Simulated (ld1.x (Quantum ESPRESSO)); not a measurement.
**Technetium: generating and testing a PAW potential**

Task: generate the file, and judge it by its errors in other configurations, its logarithmic derivatives, its ghosts and its cutoff.

Program: ld1.x (Quantum ESPRESSO) 7.5. Reference atom: LDA (PW92), scalar-relativistic, spherical and spin-unpolarised. All values are calculated.

## 1. Starting point

The settings as typed:

- element: technetium (Tc, Z = 43)
- type: PAW
- frozen core: [Ar] 3d10
- valence charge: 15
- reference configuration: 4s2 4p6 4d5 5s1.5 5p0.5
- partial waves: 4s (bound): rcut 1.35, rcutus 1.75 bohr; 5s (bound): rcut 1.35, rcutus 1.75 bohr; 4p (bound): rcut 1.55, rcutus 1.75 bohr; 5p (bound): rcut 1.55, rcutus 1.75 bohr; 4d (bound): rcut 1.95, rcutus 2.15 bohr; 4d channel at -0.05 Ry: rcut 1.95, rcutus 2.15 bohr
- local potential: all-electron potential smoothed inside 1.40 bohr (lloc = -2)
- core correction: Bessel-smoothed model core, default radius (core density twice the valence density)
- augmentation charge: BESSEL, radius 1.40 bohr

An earlier all-electron run gives the scale for the radii.

All-electron outer shells of the reference configuration (LDA (PW92), scalar-relativistic, ld1.x):

```tsv
shell	level (eV)	outermost node (bohr)	outermost maximum (bohr)
3p	-416.33	0.16	0.36
3d	-250.92	–	0.31
4s	-74.14	0.50	0.95
4p	-46.15	0.51	1.03
4d	-7.52	0.50	1.27
5s	-5.75	1.28	2.69
5p	-1.91	1.45	3.58
```

## 2. Generation

File Tc.in:

```
 &input
   title='Tc', zed=43., rel=1, dft='PW', iswitch=3,
   config='[Kr] 4d5 5s1.5 5p0.5',
   nld=3, rlderiv=2.35, eminld=-7.0, emaxld=5.0, deld=0.02
 /
 &inputp
   pseudotype=3, lpaw=.true., tm=.true., lloc=-2, rcloc=1.40,
   nlcc=.true., new_core_ps=.true.,
   which_augfun='BESSEL', rmatch_augfun=1.40,
   file_pseudopw='Tc.UPF', file_wfcaegen='ae.wfc', file_wfcncgen='nc.wfc', file_beta='beta', file_chi='chi', file_wfcusgen='us.wfc'
 /
6
4S  1  0   2.00   0.00  1.35  1.75  0.0
5S  2  0   1.50   0.00  1.35  1.75  0.0
4P  2  1   6.00   0.00  1.55  1.75  0.0
5P  3  1   0.50   0.00  1.55  1.75  0.0
4D  3  2   5.00   0.00  1.95  2.15  0.0
4D  3  2   0.00  -0.05  1.95  2.15  0.0
 &test
   configts(1)='4s2 4p6 4d5 5s1.5 5p0.5'
 /
```

Started as:

```bash
$ ld1.x < Tc.in > Tc.out
```

Output in Tc.out (without the banner and most projector matrices):

```text
     Program LD1 v.7.5
     --------------------------- All-electron run ----------------------------

     Tc
     scalar relativistic calculation

     atomic number is 43.00
     dft =PW   lsd =0 sic =0 latt =0  beta=0.20 tr2=1.0E-14
     Exchange-correlation= PW
                           (   1   4   0   0   0   0   0)
     mesh =1231 r(mesh) = 100.86670 a.u. xmin = -7.00 dx = 0.01250
     1 Ry =  13.60569312 eV, c = 137.03599908

     n l     nl                  e(Ry)          e(Ha)          e(eV)
     1 0     1S 1( 2.00)     -1531.7978      -765.8989    -20841.1707
     2 0     2S 1( 2.00)      -218.6444      -109.3222     -2974.8081
     2 1     2P 1( 6.00)      -195.8332       -97.9166     -2664.4465
     3 0     3S 1( 2.00)       -38.0874       -19.0437      -518.2051
     3 1     3P 1( 6.00)       -30.5998       -15.2999      -416.3316
     4 0     4S 1( 2.00)        -5.4495        -2.7247       -74.1438
     4 1     4P 1( 6.00)        -3.3922        -1.6961       -46.1538
     3 2     3D 1(10.00)       -18.4423        -9.2212      -250.9209
     4 2     4D 1( 5.00)        -0.5526        -0.2763        -7.5181
     5 0     5S 1( 1.50)        -0.4225        -0.2112        -5.7480
     5 1     5P 1( 0.50)        -0.1406        -0.0703        -1.9124

     final scf error:  4.9E-15 reached in  36 iterations

     Etot =   -8562.377771 Ry,   -4281.188886 Ha, -116497.084356 eV

     Ekin =    8838.813334 Ry,    4419.406667 Ha,  120258.181797 eV
     Encl =  -20641.811289 Ry,  -10320.905644 Ha, -280846.149899 eV
     Eh   =    3488.206514 Ry,    1744.103257 Ha,   47459.467376 eV
     Exc  =    -247.586330 Ry,    -123.793165 Ha,   -3368.583630 eV

     normalization and overlap integrals

     s(1S/1S) =  1.000000  <r> =   0.0343  <r2> =    0.0016  r(max) =   0.0224
     s(2S/2S) =  1.000000  <r> =   0.1498  <r2> =    0.0264  r(max) =   0.1257
     s(2P/2P) =  1.000000  <r> =   0.1304  <r2> =    0.0208  r(max) =   0.1004
     s(3S/3S) =  1.000000  <r> =   0.4162  <r2> =    0.1984  r(max) =   0.3730
     s(3P/3P) =  1.000000  <r> =   0.4169  <r2> =    0.2023  r(max) =   0.3638
     s(4S/4S) =  1.000000  <r> =   1.0564  <r2> =    1.2658  r(max) =   0.9525
     s(4P/4P) =  1.000000  <r> =   1.1715  <r2> =    1.5748  r(max) =   1.0266
     s(3D/3D) =  1.000000  <r> =   0.3993  <r2> =    0.1914  r(max) =   0.3092
     s(4D/4D) =  1.000000  <r> =   1.7141  <r2> =    3.6098  r(max) =   1.2697
     s(5S/5S) =  1.000000  <r> =   3.2353  <r2> =   12.0075  r(max) =   2.6880
     s(5P/5P) =  1.000000  <r> =   4.5572  <r2> =   24.3699  r(max) =   3.5834

     ------------------------ End of All-electron run ------------------------

     --------------------- Generating PAW atomic setup --------------------

      Generating local potential from pseudized AE potential:
      Matching radius rcloc =   1.4000
      Enforcing V''(0)=0 (lloc=-2)

      Local pseudo, rcloc= 1.403 Estimated cut-off energy=    16.06 Ry

      Computing core charge for nlcc:

       r > 0.69 : true rho core
      Core charge pseudized with two Bessel functions
      Integrated core pseudo-charge :  16.24
      Wfc-us  4S rcutus= 1.757  Estimated cut-off energy=    17.93 Ry
      Wfc-us  5S rcutus= 1.757  Estimated cut-off energy=    36.41 Ry
      Wfc-us  4P rcutus= 1.757  Estimated cut-off energy=    27.31 Ry
      Wfc-us  5P rcutus= 1.757  Estimated cut-off energy=    49.68 Ry
      Wfc-us  4D rcutus= 2.146  Estimated cut-off energy=    25.28 Ry
      Wfc-us  4D rcutus= 2.146  Estimated cut-off energy=    28.95 Ry

     Required augmentation: BESSEL   radius:    1.400000
     Suggested rho cutoff for augmentation:  50.42 Ry

     Estimated PAW energy = -386.556775 Ryd

     The PAW screened D coefficients
     5.01122     2.98647     0.00000     0.00000     0.00000     0.00000
     2.98647     1.28968     0.00000     0.00000     0.00000     0.00000
     0.00000     0.00000    -0.15754     0.30787     0.00000     0.00000
     0.00000     0.00000     0.30787     0.02477     0.00000     0.00000
     0.00000     0.00000     0.00000     0.00000    -0.39273    -0.21740
     0.00000     0.00000     0.00000     0.00000    -0.21740    -0.11596

     The PAW descreened D coefficients (US)
     0.41961    -0.50429     0.00000     0.00000     0.00000     0.00000
    -0.50429    -0.80625     0.00000     0.00000     0.00000     0.00000
     0.00000     0.00000     0.48624    -0.50235     0.00000     0.00000
     0.00000     0.00000    -0.50235    -0.48157     0.00000     0.00000
     0.00000     0.00000     0.00000     0.00000     2.34397     1.55167
     0.00000     0.00000     0.00000     0.00000     1.55167     1.02630

     ------------------- End of pseudopotential generation -------------------

     [... the all-electron block is printed once more ...]


     Computing logarithmic derivative in   2.35742
     Computing logarithmic derivative in   2.35742
     Computing the partial wave expansion
     R is outside the sphere for l=    0 j= 0.00
     R is outside the sphere for l=    0 j= 0.00
     R is outside the sphere for l=    1 j= 0.00
     R is outside the sphere for l=    1 j= 0.00
     R is outside the sphere for l=    2 j= 0.00
     R is outside the sphere for l=    2 j= 0.00

     ---------------------- Testing the pseudopotential ----------------------

     Tc
     scalar relativistic calculation

     atomic number is 43.00   valence charge is 15.00
     dft = SLA  PW   NOGX NOGC   lsd =0 sic =0 latt =0  beta=0.20 tr2=1.0E-14
     mesh =1231 r(mesh) = 100.86670 xmin = -7.00 dx = 0.01250

     n l     nl             e AE (Ry)        e PS (Ry)    De AE-PS (Ry)
     1 0     4S   1( 2.00)       -5.44947       -5.44942       -0.00005
     2 1     4P   1( 6.00)       -3.39224       -3.39219       -0.00005
     3 2     4D   1( 5.00)       -0.55257       -0.55254       -0.00003
     2 0     5S   1( 1.50)       -0.42247       -0.42247       -0.00000
     3 1     5P   1( 0.50)       -0.14056       -0.14055       -0.00000

     eps = 1.3E-15  iter =  8

     Etot =   -8562.377771 Ry,   -4281.188886 Ha, -116497.084356 eV
     Etotps =  -386.556774 Ry,    -193.278387 Ha,   -5259.372836 eV

     Ekin =     226.735115 Ry,     113.367557 Ha,    3084.888389 eV
     Encl =    -497.764715 Ry,    -248.882357 Ha,   -6772.433958 eV
     Ehrt =     132.059440 Ry,      66.029720 Ha,    1796.760215 eV
     Ecxc =    -247.586613 Ry,    -123.793307 Ha,   -3368.587482 eV
     (Ecc =     -64.177743 Ry,     -32.088872 Ha,    -873.182682 eV)

     ---------------------- End of pseudopotential test ----------------------
```

Wall time 3 s (1 thread of Neoverse-V1, shared host). This counts the later configuration tests of the new file too.

All-electron and pseudo partial waves u(r) = r·R(r), from the program's wave files:

```tsv
r (bohr)	5p AE	5p PS	5s AE	5s PS
0.108	-0.0628	-0.0174	0.1195	0.1896
0.215	0.0802	-0.0655	-0.0931	0.3591
0.322	0.1221	-0.1345	-0.1839	0.4947
0.430	0.0574	-0.2113	-0.0791	0.5858
0.538	-0.0416	-0.2801	0.0846	0.6255
0.645	-0.1273	-0.3278	0.2154	0.6146
0.752	-0.1827	-0.3474	0.2840	0.5598
0.860	-0.2054	-0.3365	0.2912	0.4700
0.968	-0.1997	-0.2983	0.2497	0.3577
1.075	-0.1729	-0.2411	0.1767	0.2360
1.182	-0.1320	-0.1734	0.0861	0.1139
1.290	-0.0818	-0.1027	-0.0125	-0.0028
1.398	-0.0273	-0.0352	-0.1104	-0.1089
1.505	0.0280	0.0262	-0.2021	-0.2027
1.612	0.0824	0.0823	-0.2855	-0.2859
1.720	0.1350	0.1350	-0.3598	-0.3598
1.828	0.1843	0.1843	-0.4238	-0.4238
1.935	0.2294	0.2294	-0.4770	-0.4770
2.042	0.2706	0.2706	-0.5207	-0.5207
2.150	0.3080	0.3080	-0.5557	-0.5557
2.258	0.3416	0.3416	-0.5826	-0.5826
2.365	0.3709	0.3709	-0.6019	-0.6019
2.472	0.3967	0.3967	-0.6149	-0.6149
2.580	0.4193	0.4193	-0.6223	-0.6223
2.688	0.4386	0.4386	-0.6248	-0.6248
2.795	0.4548	0.4548	-0.6231	-0.6231
```

(Continued in part 2 of 2.)
